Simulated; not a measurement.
Task: energies of removing a hydrogen of C2H7AlTe, SMILES [CH3][Al]([CH3])[TeH], with the program through its Python package. Give the script and its output. Level of theory (for the species named): Hartree-Fock, def2-SVPD basis, multiplicity 1.

The script reads `c2h7alte.xyz`:
```text
11

C    -0.24420    1.58040   -0.80760
Al   -0.34900   -0.19560   -0.01290
C     0.88240   -0.66370    1.43980
Te   -1.98420   -1.94580   -0.88270
H     0.71290    1.79850   -1.27400
H    -0.49740    2.39880   -0.03680
H    -1.03540    1.70010   -1.61130
H     0.79000    0.03220    2.30770
H     1.96220   -0.54270    1.13320
H     0.73890   -1.71210    1.79350
H    -0.91080   -2.50700   -2.02820
```

`c2h7alte.py`:
```python
'''X-H bond energies and deprotonation of C2H7AlTe without relaxation.'''

import dft as az


def energy(molecule, charge=0, unpaired=0):
    calc = molecule.calculation().basis(gaussian='def2-SVPD').functional('hf')
    if charge:
        calc = calc.charge(charge)
    if unpaired:
        calc = calc.spin('collinear', total=unpaired)
    return calc.run(threads=1).report['free_energy_ev']

def without(molecule, index):
    rest = az.Crystal.molecule()
    for i, site in enumerate(molecule.cartesian_sites):
        if i != index:
            rest = rest.atom(site.symbol, site.position_ang)
    return rest


def main() -> None:
    molecule = az.Crystal.molecule_from_extxyz('c2h7alte.xyz')

    whole = energy(molecule, 0)
    hydrogen = energy(az.Crystal.molecule().atom('H', (0, 0, 0)), 0, 1)
    print(f'E(molecule) = {whole:.5f} eV, E(H) = {hydrogen:.5f} eV')
    for index in [9, 10]:
        radical = energy(without(molecule, index), 0, 1)
        print(f'H{index}: homolysis {23.060548 * (radical + hydrogen - whole):.1f} kcal/mol')
        anion = energy(without(molecule, index), -1)
        print(f'H{index}: loss of a proton {23.060548 * (anion - whole):.1f} kcal/mol')


if __name__ == '__main__':
    main()
```

Output of `python c2h7alte.py`:
```text
E(molecule) = -16017.39551 eV, E(H) = -13.58606 eV
H9: homolysis 88.6 kcal/mol
H9: loss of a proton 417.5 kcal/mol
H10: homolysis 41.3 kcal/mol
H10: loss of a proton 322.4 kcal/mol
```

Caveats:
- Total energies depend on the basis set; only differences at equal settings carry meaning.
- The geometry is a force-field or estimated start, not a minimum of this method, and the basis set is short of its limit. All parts are taken at fixed geometry, without zero-point energy.
- def2 sets replace the cores of elements past krypton by effective core potentials.
- Hartree-Fock leaves correlation out, so bond, atomisation and ionisation energies come out well too low.
- The spin-orbit lowering of heavy atoms is left out.
- Finished in 23 s on 1 thread of Intel(R) Xeon(R) 6975P-C (Granite Rapids) (shared host), peak memory 0.7 GiB.

(Lines on the test bed's own set-up are left out of the output.)
